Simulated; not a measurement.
# VMo3Se8: one candidate of a structure search, part 2 of 3

The task: take a trial cell of VMo3Se8 to zero force and stress.

DFT PBE, scalar-relativistic, plane waves, PAW. Earlier steps stand in the parts before.

**3. Full relaxation**

input.yaml: that of step 2 with these lines changed.

```diff
@@ -21,3 +21,3 @@
 kpoints:
-  mp_grid: { grid: [6, 6, 1] }
+  mp_grid: { grid: [12, 12, 2] }
 hamiltonian:
@@ -25,4 +25,3 @@
 scf:
-  occupations: { method: gaussian, width: 0.1 }
-  lower_state_search: "off"
+  occupations: { method: gaussian, width: 0.01 }
 output:
@@ -34 +33,6 @@
   spin_polarized: true
+relax:
+  adjacent_minimum: "off"
+  f_tol: 0.01
+  max_steps: 80
+  cell: { stress_tol: 0.05 }
```

Run with:

```console
$ dft run input.yaml --threads 4 --pin off --max-ram 8192MiB --backend cpu --events-out ev --progress --plain --runs-dir out
```

The program printed:

```text
Warning: RAYON_NUM_THREADS=4 ignored (pool sized by the plan → 4); use --threads N
Engine: dft, aarch64-unknown-linux-gnu
Pseudopotentials: kind: paw
Pseudopotential: V, paw, valence charge 13, recommended cutoff 420 eV (normal), V.paw
Pseudopotential: Mo, paw, valence charge 14, recommended cutoff 420 eV (normal), Mo.paw
Pseudopotential: Se, paw, valence charge 16, recommended cutoff 420 eV (normal), Se.paw
Functional definition: PBE
  parameter kappa = 0.804
  parameter beta = 0.06672455060314922
  exchange = pbe_x(kappa = kappa, mu = beta*pi^2/3)
  correlation = pbe_c(beta = beta)
Crystal: 12 atoms, lattice volume = 307.757 Å³
Basis set: ecut = 420 eV, 6083 PW (Γ), exchange–correlation on 48×48×432 points (8 copies of the dense FFT grid, shifted against one another)
Bands: 111, of which v1, the nominal top of the filled ones, is band 92 counted from 1 (91 counted from 0)
Symmetry: 12 space group operations
Space group: P-6m2 (ITA 187), of the structure as read, at distance tolerance 6.8e-5 Å
Magnetic group: BNS 187.209 (UNI 1439), of the structure as read, at distance tolerance 6.8e-5 Å
k-points: 38 of 288 (time reversal used)
Non-local potential: V, projectors of the file, l = 0: 3, l = 1: 2, l = 2: 3, l = 3: 1
Non-local potential: Mo, projectors of the file, l = 0: 3, l = 1: 2, l = 2: 2, l = 3: 1
Non-local potential: Se, projectors of the file, l = 0: 2, l = 1: 2, l = 2: 3, l = 3: 1
PAW form: soft (Blöchl's): semilocal exchange-correlation on the pseudo side does not see the compensation charge
PAW one-centre angular grid: V, 590 points (default); XC on 64 Gauss nodes
PAW one-centre angular grid: Mo, 590 points (default); XC on 64 Gauss nodes
PAW one-centre angular grid: Se, 590 points (default); XC on 64 Gauss nodes
Starting moments: Σ|m| = 1 μB on 1 of 12 sites
Initial wavefunctions: pseudopotential atomic-orbital guess
Functional: x = pbe(κ = 0.804, μ = 0.2195149727645171), c = pbe(β = 0.06672455060314922)
SCF iter   1: F=—  HF=-61545.501259 eV  |F-HF|=—  |Δ(HF+E_count)|=         —  Δρ=4.03e-2 (↑4.03e-2 ↓3.76e-2)  dr2=1.08e2  dr2_m=3.65e-2  M=-0.450 μB ∫|m|=1.004 μB  β_m=0.30  ethr=3.10e-3  ⟨swp⟩=6.4  Hψ=29387  notcnv=0  defer=188
Mixer restart at iter 1: flushing history
preconditioner: auto → none  [metal: Δε(μ)=0.001 eV  Ē_g=8.500 eV  σ=0.010 eV  W_gap=0.06  n_scr=102 (ndim 8)  ℏωp=17.8 eV  f_vac=0.230  D(μ)=10.72/eV (n_scr^D=102)  sad-step TF]
SCF iter   2: F=—  HF=-61543.449599 eV  |F-HF|=—  |Δ(HF+E_count)|=    2.05e0  Δρ=2.30e-2 (↑2.30e-2 ↓1.82e-2)  dr2=4.23e1  dr2_m=9.60e-2  M=-0.206 μB ∫|m|=0.869 μB  β_m=0.36  ethr=3.10e-3  ⟨swp⟩=2.9  Hψ=13996  notcnv=0  defer=994
SCF iter   3: F=—  HF=-61590.877093 eV  |F-HF|=—  |Δ(HF+E_count)|=    4.74e1  Δρ=9.62e-2 (↑8.75e-2 ↓9.62e-2)  dr2=7.96e3  dr2_m=3.14e-1  M=-0.390 μB ∫|m|=0.415 μB  β_m=0.23  ethr=3.10e-3  ⟨swp⟩=4.2  Hψ=13117  notcnv=0  defer=913  recentre
SCF iter   4: F=—  HF=-61547.377890 eV  |F-HF|=—  |Δ(HF+E_count)|=    4.35e1  Δρ=2.63e-2 (↑2.43e-2 ↓2.63e-2)  dr2=4.81e2  dr2_m=2.95e-2  M=-0.828 μB ∫|m|=0.954 μB  β_m=0.14  ethr=3.10e-3  ⟨swp⟩=3.6  Hψ=13270  notcnv=0  defer=892
SCF iter   5: F=—  HF=-61543.005635 eV  |F-HF|=—  |Δ(HF+E_count)|=    4.37e0  Δρ=1.62e-2 (↑1.62e-2 ↓1.39e-2)  dr2=4.49e1  dr2_m=9.25e-2  M=-0.095 μB ∫|m|=0.723 μB  β_m=0.10  ethr=3.10e-3  ⟨swp⟩=2.3  Hψ=11203  notcnv=0  defer=946
SCF iter   6: F=—  HF=-61541.525488 eV  |F-HF|=—  |Δ(HF+E_count)|=    1.48e0  Δρ=9.14e-3 (↑7.99e-3 ↓9.14e-3)  dr2=6.90e0  dr2_m=1.05e-2  M=-0.542 μB ∫|m|=0.795 μB  β_m=0.29  ethr=3.10e-3  ⟨swp⟩=2.2  Hψ=10538  notcnv=0  defer=923
SCF iter   7: F=—  HF=-61541.519284 eV  |F-HF|=—  |Δ(HF+E_count)|=         —  Δρ=8.38e-3 (↑6.88e-3 ↓8.38e-3)  dr2=1.03e0  dr2_m=7.29e-2  M=-0.994 μB ∫|m|=1.232 μB  β_m=0.29  ethr=3.10e-3  ⟨swp⟩=2.5  Hψ=10787  notcnv=0  defer=990
SCF iter   8: F=—  HF=-61541.497856 eV  |F-HF|=—  |Δ(HF+E_count)|=   2.14e-2  Δρ=4.59e-3 (↑4.40e-3 ↓4.59e-3)  dr2=6.80e-1  dr2_m=2.38e-2  M=-0.972 μB ∫|m|=1.213 μB  β_m=0.27  ethr=5.63e-4  ⟨swp⟩=2.5  Hψ=11734  notcnv=0  defer=976
SCF iter   9: F=—  HF=-61541.421330 eV  |F-HF|=—  |Δ(HF+E_count)|=   7.65e-2  Δρ=4.21e-3 (↑4.21e-3 ↓2.56e-3)  dr2=1.99e-1  dr2_m=2.23e-2  M=-1.000 μB ∫|m|=1.244 μB  β_m=0.26  ethr=3.71e-4  ⟨swp⟩=2.1  Hψ=10545  notcnv=0  defer=976
[... 12 lines left out ...]
SCF iter  22: F=—  HF=-61541.401830 eV  |F-HF|=—  |Δ(HF+E_count)|=   4.42e-8  Δρ=5.72e-6 (↑5.72e-6 ↓3.32e-6)  dr2=1.26e-6  dr2_m=1.44e-8  M=-1.000 μB ∫|m|=1.306 μB  β_m=0.36  ethr=8.52e-10  ⟨swp⟩=2.1  Hψ=10535  notcnv=0  defer=912
SCF iter  23: F=—  HF=-61541.401830 eV  |F-HF|=—  |Δ(HF+E_count)|=   4.08e-8  Δρ=3.28e-6 (↑3.28e-6 ↓2.17e-6)  dr2=7.34e-7  dr2_m=1.17e-8  M=-1.000 μB ∫|m|=1.306 μB  β_m=0.39  ethr=6.91e-10  ⟨swp⟩=1.8  Hψ=8759  notcnv=0  defer=912
SCF iter  24: F=—  HF=-61541.401830 eV  |F-HF|=—  |Δ(HF+E_count)|=   5.79e-8  Δρ=1.39e-6 (↑1.39e-6 ↓9.66e-7)  dr2=1.61e-7  dr2_m=1.12e-9  M=-1.000 μB ∫|m|=1.306 μB  β_m=0.41  ethr=4.01e-10  ⟨swp⟩=2.0  Hψ=9770  notcnv=0  defer=912
SCF iter  25: F=-61541.401829 eV  HF=-61541.401829 eV  |F-HF|=9.62e-9  |Δ(HF+E_count)|=   2.60e-8  Δρ=4.97e-7 (↑4.97e-7 ↓4.69e-7)  dr2=1.07e-8  dr2_m=6.89e-11  M=-1.000 μB ∫|m|=1.306 μB  ethr=5.46e-11  ⟨swp⟩=11.5  Hψ=29245  notcnv=0
SCF 1 converged in 25 iterations: F = -61541.401829 eV  dr2 = 1.07e-8
relax step   1: F+E_penalty+E_count = -61541.40182948 eV  Δ(F+E_penalty+E_count) = +0.000e0 eV  max|allowed force component| = 5.308e-3 eV/Å  Δτ_max = 0.0000 Å  P = -0.012 GPa  Ω = 307.757 Å³  (25 SCF iters, dr2 threshold 1.00e-7 eV, accepted)
Initial density: handed on by an earlier stage of this run
Starting moments: Σ|m| = 1 μB on 1 of 12 sites; this step starts from the density that it was given
Initial wavefunctions: pseudopotential atomic-orbital guess (no wavefunctions were taken with the density)
iter 1 solved again at ethr=1.90e-8 eV; its pass at ethr=3.10e-3 eV (dr2=3.48e-5 eV) is discarded
SCF iter   1: F=—  HF=-61541.401867 eV  |F-HF|=—  |Δ(HF+E_count)|=         —  Δρ=5.06e-7 (↑5.06e-7 ↓4.83e-7)  dr2=1.06e-8  dr2_m=6.96e-11  M=-1.000 μB ∫|m|=1.306 μB  β_m=0.65  ethr=1.90e-8  ⟨swp⟩=4.9  Hψ=60643  notcnv=0
preconditioner: auto → Resta (q_TF=auto, 2.502 Å⁻¹)  ε∞=6.0  [insulator: Δε(μ)=0.035 eV  Ē_g=7.976 eV  σ=0.010 eV  W_gap=0.99  n_scr=102 (ndim 8)  ℏωp=17.8 eV  f_vac=0.250  D(μ)=0.21/eV (n_scr^D=2)  ε∞_Penn≈6.0]
spin=Collinear: Resta preconditioning applied to the charge; magnetization (m = ρ↑ − ρ↓) channel mixes plain (no charge-response kernel on spin).
SCF iter   2: F=—  HF=-61541.401829 eV  |F-HF|=—  |Δ(HF+E_count)|=   3.71e-5  Δρ=4.39e-7 (↑4.28e-7 ↓4.39e-7)  dr2=5.99e-9  dr2_m=4.20e-11  M=-1.000 μB ∫|m|=1.306 μB  β_m=0.37  ethr=5.81e-12  ⟨swp⟩=3.5  Hψ=18051  notcnv=0
SCF iter   3: F=—  HF=-61541.401829 eV  |F-HF|=—  |Δ(HF+E_count)|=  6.40e-10  Δρ=1.78e-7 (↑1.78e-7 ↓1.72e-7)  dr2=8.90e-10  dr2_m=2.17e-11  M=-1.000 μB ∫|m|=1.306 μB  β_m=0.58  ethr=3.27e-12  ⟨swp⟩=2.0  Hψ=9799  notcnv=0
SCF iter   4: F=—  HF=-61541.401829 eV  |F-HF|=—  |Δ(HF+E_count)|=  7.28e-11  Δρ=7.57e-8 (↑7.57e-8 ↓6.38e-8)  dr2=1.35e-10  dr2_m=4.88e-12  M=-1.000 μB ∫|m|=1.306 μB  β_m=0.64  ethr=1.00e-12  ⟨swp⟩=2.0  Hψ=9474  notcnv=0
SCF iter   5: F=-61541.401829 eV  HF=-61541.401829 eV  |F-HF|=1.46e-11  |Δ(HF+E_count)|=  2.91e-11  Δρ=3.84e-8 (↑3.84e-8 ↓2.97e-8)  dr2=4.35e-11  dr2_m=4.27e-13  M=-1.000 μB ∫|m|=1.306 μB  ethr=1.00e-12  ⟨swp⟩=3.0  Hψ=25316  notcnv=0
SCF 2 converged in 5 iterations: F = -61541.401829 eV  dr2 = 4.35e-11
relax step   2: F+E_penalty+E_count = -61541.40182949 eV  Δ(F+E_penalty+E_count) = -8.498e-9 eV  max|allowed force component| = 5.313e-3 eV/Å  Δτ_max = 0.0000 Å  P = -0.012 GPa  Ω = 307.757 Å³  stress off target by 1.85e-2 GPa  SCF on the basis re-selected at this cell (its energy is not comparable with the rows above)  (5 SCF iters)
basis re-selected at this cell: Δ(F+E_penalty+E_count) = -8.498e-9 eV, ΔP = +0.000 GPa vs the last step (what re-selecting the basis moved, of the pressure what is left beyond the Pulay correction that the steps carried, after the strain that the cell walked since its last selection, with what the two solves' SCF thresholds leave and, on support functions, any second-order correction that the steps lacked; it is no measure of the basis error at this ecutwfc). This SCF's stress stands 1.85e-2 GPa from its target on what of the cell is left free (relax.cell.stress_tol is 5.00e-2 GPa) and its largest allowed force component is 5.31e-3 eV/Å (relax.f_tol is 1.00e-2 eV/Å): within both
SCF converged after 5 iterations
Magnetization: -0.9997 μB (91.0001 up, 91.9999 down)
Absolute magnetization: 1.2998 μB (∫|ρ↑−ρ↓|, with the PAW one-centre terms)
Spin contamination: 0.0320 ħ² per cell (⟨S²⟩ above its minimum at these occupations)
Per-site moments (μB) at R_I (Å): [(-0.9171725111847022, 1.0313599840656014), (-0.00017225802082918365, 1.0488460078548407), (-9.386311836618128e-8, 1.048828616645042), (-0.0001722580208292465, 1.048846007854842), (4.312614453081694e-6, 1.0488460078548407), (-9.995846360318864e-8, 1.0488286166450427), (-0.00022546323499838107, 1.0488547036030733), (0.052521696404839, 1.0313599840656014), (-9.995846419748884e-8, 1.048828616645042), (4.312614453058642e-6, 1.048846007854842), (0.05252169640483873, 1.0313599840656023), (-0.00022546323499886712, 1.0488547036030742)]
Free energy (F): -61541.401829 eV
Harris-Foulkes:  -61541.401829 eV  (|F-HF|=1.46e-11)
Internal energy: -61541.401819 eV  (E = F + TS)
E sigma→0 (E₀):  -61541.401824 eV
Entropy (-TS):   -0.000011 eV (-0.001 meV/atom)
Fermi energy:    8.042229 eV
--- Per-component energies (eV) ---
  E_band       = -4019.630402
  E_kinetic    = 2606.930116
  E_local      = -35167.130046  (includes V_loc(G=0)·N_el)
  E_nonlocal   = -4380.500736
  E_hartree    = 16719.910426
  E_xc         = -1515.472463
  E_vxc        = -1638.968659  (∫ρ·V_xc dr)
  E_paw        = -26007.997311  (= ΣΔE_a)
  E_vpaw       = 1120.222481  (= ΣTr[D̂ρ^β])
  E_aug_tail   = -0.004258  (compensation charges beyond the density's cutoff)
  E_ewald      = -13797.137546
  E_smearing   = -0.000011  (= −TS)
  E_closure    = 0.000000  (closes the sum)
  Σ components = -61541.401829   (vs F -61541.401829, Δ=0.00e0)
--- Forces (eV/Å), atoms counted from 1 ---
  atom   1  V     -0.00000000     0.00000000     0.00000000
  atom   2  Mo    -0.00000000    -0.00000000    -0.00139735
  atom   3  Mo    -0.00000000     0.00000000     0.00000000
  atom   4  Mo    -0.00000000    -0.00000000     0.00139735
  atom   5  Se    -0.00000000    -0.00000000    -0.00170678
  atom   6  Se     0.00000000    -0.00000000    -0.00092917
  atom   7  Se    -0.00000000    -0.00000000    -0.00287800
  atom   8  Se     0.00000000    -0.00000000     0.00531337
  atom   9  Se     0.00000000    -0.00000000     0.00092917
  atom  10  Se    -0.00000000    -0.00000000     0.00170678
  atom  11  Se     0.00000000    -0.00000000    -0.00531337
  atom  12  Se    -0.00000000    -0.00000000     0.00287800
  max |Σ_I F_I| component: 4.74e-17 eV/Å
--- Stress (GPa, compression-positive) ---
       -0.018456       0.000000      -0.000000
        0.000000      -0.018456      -0.000000
       -0.000000      -0.000000       0.001300
  P = ⅓ Tr σ = -0.0119 GPa (-0.119 kbar)
--- Band table (eV; the first three rows and the last of 76) ---
  k-point 0 ↑: bands = ["-55.8309", "-52.8231", "-52.8209", "-52.8209", "-39.3478", "-39.3478", "-39.3475", "-39.3475", "-39.3458", "-39.3458", "-39.3458", "-39.3458", "-39.3455", "-39.3455", "-39.3455", "-39.3455", "-39.3165", "-39.3165", "-39.3161", "-39.3161", "-39.3069", "-39.3069", "-39.3060", "-39.3060", "-39.3050", "-39.3050", "-39.3050", "-39.3050", "-39.3040", "-39.3040", "-39.3040", "-39.3040", "-39.2911", "-39.2891", "-39.2891", "-39.2890", "-39.2870", "-39.2870", "-39.2741", "-39.2741", "-39.2729", "-39.2729", "-39.2592", "-39.2559", "-29.6613", "-29.6583", "-29.6583", "-26.9593", "-26.9572", "-26.9572", "-26.8009", "-26.8009", "-26.7987", "-26.7987", "-26.7987", "-26.7987", "-6.1590", "-6.1279", "-6.1231", "-6.1201", "-5.1839", "-5.1332", "-5.1263", "-5.1207", "2.6229", "2.6677", "2.7054", "3.0573", "5.8854", "5.8854", "5.8880", "5.8880", "5.8880", "5.8880", "6.0121", "6.2139", "6.2735", "6.5482", "6.7663", "6.7663", "6.8575", "6.8575", "6.8600", "6.8600", "6.8601", "6.8601", "7.4899", "7.4899", "7.6916", "7.8177", "7.8892", "8.8810", "10.7220", "10.7220", "10.8324", "10.8324", "10.8364", "10.8364", "10.8386", "10.8386", "11.0027", "11.0027", "11.0681", "11.0681", "11.0729", "11.0729", "11.0758", "11.0758", "12.8514", "13.2079", "13.2630"]
  k-point 1 ↑: bands = ["-55.8309", "-52.8231", "-52.8209", "-52.8209", "-39.3478", "-39.3478", "-39.3475", "-39.3475", "-39.3458", "-39.3458", "-39.3458", "-39.3458", "-39.3455", "-39.3455", "-39.3455", "-39.3455", "-39.3165", "-39.3165", "-39.3161", "-39.3161", "-39.3069", "-39.3069", "-39.3060", "-39.3060", "-39.3050", "-39.3050", "-39.3050", "-39.3050", "-39.3040", "-39.3040", "-39.3040", "-39.3040", "-39.2911", "-39.2891", "-39.2891", "-39.2890", "-39.2870", "-39.2870", "-39.2741", "-39.2741", "-39.2729", "-39.2729", "-39.2592", "-39.2559", "-29.6613", "-29.6583", "-29.6583", "-26.9593", "-26.9572", "-26.9572", "-26.8009", "-26.8009", "-26.7987", "-26.7987", "-26.7987", "-26.7987", "-6.1589", "-6.1281", "-6.1225", "-6.1204", "-5.1839", "-5.1336", "-5.1254", "-5.1213", "2.6257", "2.6611", "2.7093", "3.0572", "5.8854", "5.8854", "5.8880", "5.8880", "5.8880", "5.8880", "6.0571", "6.0989", "6.3818", "6.5082", "6.7663", "6.7663", "6.8575", "6.8575", "6.8600", "6.8600", "6.8601", "6.8601", "7.4899", "7.4899", "7.7078", "7.7932", "7.8990", "8.8810", "10.7220", "10.7220", "10.8324", "10.8324", "10.8366", "10.8366", "10.8385", "10.8385", "11.0027", "11.0027", "11.0680", "11.0680", "11.0731", "11.0731", "11.0757", "11.0757", "12.9238", "12.9851", "13.5845"]
  k-point 2 ↑: bands = ["-55.8304", "-52.8217", "-52.8196", "-52.8196", "-39.3478", "-39.3476", "-39.3475", "-39.3472", "-39.3458", "-39.3458", "-39.3455", "-39.3455", "-39.3455", "-39.3455", "-39.3452", "-39.3452", "-39.3164", "-39.3162", "-39.3161", "-39.3159", "-39.3070", "-39.3070", "-39.3061", "-39.3060", "-39.3050", "-39.3050", "-39.3050", "-39.3050", "-39.3042", "-39.3042", "-39.3041", "-39.3041", "-39.2910", "-39.2890", "-39.2890", "-39.2888", "-39.2869", "-39.2869", "-39.2742", "-39.2742", "-39.2730", "-39.2729", "-39.2591", "-39.2558", "-29.6645", "-29.6599", "-29.6597", "-26.9558", "-26.9538", "-26.9538", "-26.8170", "-26.8148", "-26.8148", "-26.8046", "-26.8024", "-26.8024", "-6.0731", "-6.0365", "-6.0317", "-6.0287", "-5.1198", "-5.0829", "-5.0763", "-5.0707", "2.7364", "2.7813", "2.8189", "3.1529", "5.6437", "5.6463", "5.6465", "5.7885", "5.9137", "5.9778", "5.9804", "5.9804", "5.9873", "6.3458", "6.4718", "6.7051", "6.7076", "6.7078", "6.8057", "6.9696", "7.0129", "7.0854", "7.3541", "7.3973", "7.6732", "7.7856", "7.8424", "8.8419", "10.4477", "10.5540", "10.5623", "10.5885", "10.6135", "10.6866", "10.6893", "10.7360", "10.8095", "10.8681", "10.9272", "10.9321", "10.9353", "10.9747", "10.9792", "10.9813", "13.2289", "13.5812", "13.5860"]
  k-point 37 ↓: bands = ["-56.7982", "-52.8000", "-52.7980", "-52.7980", "-39.3460", "-39.3453", "-39.3452", "-39.3450", "-39.3440", "-39.3440", "-39.3433", "-39.3433", "-39.3432", "-39.3432", "-39.3430", "-39.3430", "-39.3083", "-39.3076", "-39.3070", "-39.3065", "-39.3064", "-39.3064", "-39.3057", "-39.3057", "-39.3051", "-39.3051", "-39.3046", "-39.3046", "-39.3018", "-39.3012", "-39.3010", "-39.3010", "-39.2891", "-39.2872", "-39.2872", "-39.2868", "-39.2849", "-39.2849", "-39.2664", "-39.2653", "-39.2649", "-39.2647", "-39.2491", "-39.2456", "-30.7260", "-30.7140", "-30.5453", "-26.9800", "-26.9779", "-26.9779", "-26.9496", "-26.9475", "-26.9475", "-26.9006", "-26.8987", "-26.8987", "-4.2286", "-4.1777", "-4.1736", "-4.1720", "-4.0642", "-4.0601", "-4.0580", "-3.7139", "3.0613", "3.0657", "3.0679", "3.5578", "3.5635", "3.5679", "3.6485", "3.6993", "3.9039", "4.1001", "4.1067", "4.1108", "4.6089", "4.6272", "4.6656", "4.7485", "4.9490", "5.1123", "5.1244", "5.1329", "5.8844", "5.9229", "5.9694", "6.4821", "7.8584", "8.0144", "8.0210", "8.0252", "8.5625", "9.4524", "9.4551", "9.4556", "9.7106", "9.9803", "10.5679", "10.6154", "10.6562", "10.9900", "11.0514", "11.0767", "11.1790", "12.2587", "12.3360", "12.3990", "13.4062", "14.3765", "14.3767"]
--- Relaxed structure (1 steps of the walk, 1 accepted, 1 SCFs on fresh bases) ---
  F+E_penalty+E_count = -61541.40182949 eV   max|allowed force component| = 5.313e-3 eV/Å   (the final SCF, on the basis selected at the relaxed cell)
  cell:  # Å, volume = 307.7572 Å³
    - [3.3248622908287, -2.886751335279686e-8, 0.0]
    - [-1.66243112041435, 2.8794152223763354, 0.0]
    - [0.0, 0.0, 32.1462457]
  atoms:
    - { symbol: V, position: [-7.401486720543631e-17, 2.055968662156881e-17, 0.5000000000000001] }
    - { symbol: Mo, position: [-7.401486720543631e-17, 2.055968662156881e-17, 0.7474660000000002] }
    - { symbol: Mo, position: [-7.401486720543631e-17, 2.055968662156881e-17, 0.0] }
    - { symbol: Mo, position: [-7.401486720543631e-17, 2.055968662156881e-17, 0.25253400000000004] }
    - { symbol: Se, position: [0.3333333333333332, 0.6666666666666666, 0.7993350000000001] }
    - { symbol: Se, position: [0.3333333333333332, 0.6666666666666666, 0.05186700000000001] }
    - { symbol: Se, position: [0.3333333333333332, 0.6666666666666666, 0.30440400000000006] }
    - { symbol: Se, position: [0.3333333333333332, 0.6666666666666666, 0.5498350000000001] }
    - { symbol: Se, position: [0.3333333333333332, 0.6666666666666666, 0.9481330000000001] }
    - { symbol: Se, position: [0.3333333333333332, 0.6666666666666666, 0.20066500000000004] }
    - { symbol: Se, position: [0.3333333333333332, 0.6666666666666666, 0.4501650000000001] }
    - { symbol: Se, position: [0.3333333333333332, 0.6666666666666666, 0.6955960000000001] }
--- Löwdin populations: 12 sites ---
  site symbol       q [e]    m [muB]
     0      V     12.3604    -1.1668
     1     Mo     13.7410    -0.0002
     2     Mo     13.7410    -0.0000
     3     Mo     13.7410    -0.0002
     4     Se     16.0446     0.0000
     5     Se     16.0445    -0.0000
     6     Se     16.0440    -0.0002
     7     Se     16.2226     0.0973
     8     Se     16.0445    -0.0000
     9     Se     16.0446     0.0000
    10     Se     16.2226     0.0973
    11     Se     16.0440    -0.0002
  spilling = 0.003853 (of n_electrons = 183.000000)
```

Wall time 5.6 min (4 threads of Arm Neoverse V1, shared host); peak memory 2.2 GiB.

The steps of the relaxation:

```
step  energy from step 1 (eV/cell)  largest force component (eV/Å)  pressure (GPa)  volume (Å³)
   1                        0.0000                          0.0053           -0.01       307.76
   2                        0.0000                          0.0053           -0.01       307.76
```

Step 1 is the start. Step 2 repeats the geometry before it on a plane-wave basis chosen anew for that cell, so its energy need not be comparable with the rows above.

|  | before | after | change |
| --- | --- | --- | --- |
| a (Å) | 3.325 | 3.325 | 0.0 % |
| b (Å) | 3.325 | 3.325 | 0.0 % |
| c (Å) | 32.146 | 32.146 | 0.0 % |
| volume (Å³/atom) | 25.65 | 25.65 | 0.0 % |
| shortest distance (Å) | 2.500 | 2.500 | 0.0 % |
| space group (0.01 Å) | P-6m2 | P-6m2 | same |

The run keeps the 12 symmetry operations of the start, so it could not have lowered the symmetry.

Per atom:

```tsv
atom	moment in the atom's sphere (μB)	Löwdin electrons
V1	-0.92	12.36
Mo2	0.00	13.74
Mo3	0.00	13.74
Mo4	0.00	13.74
Se5	0.00	16.04
Se6	0.00	16.04
Se7	0.00	16.04
Se8	0.05	16.22
Se9	0.00	16.04
Se10	0.00	16.04
Se11	0.05	16.22
Se12	0.00	16.04
```

The Löwdin counts miss 0.71 of the 183 electrons, which the atomic orbitals do not span, so they are no charges.

[end of part 2 of 3]
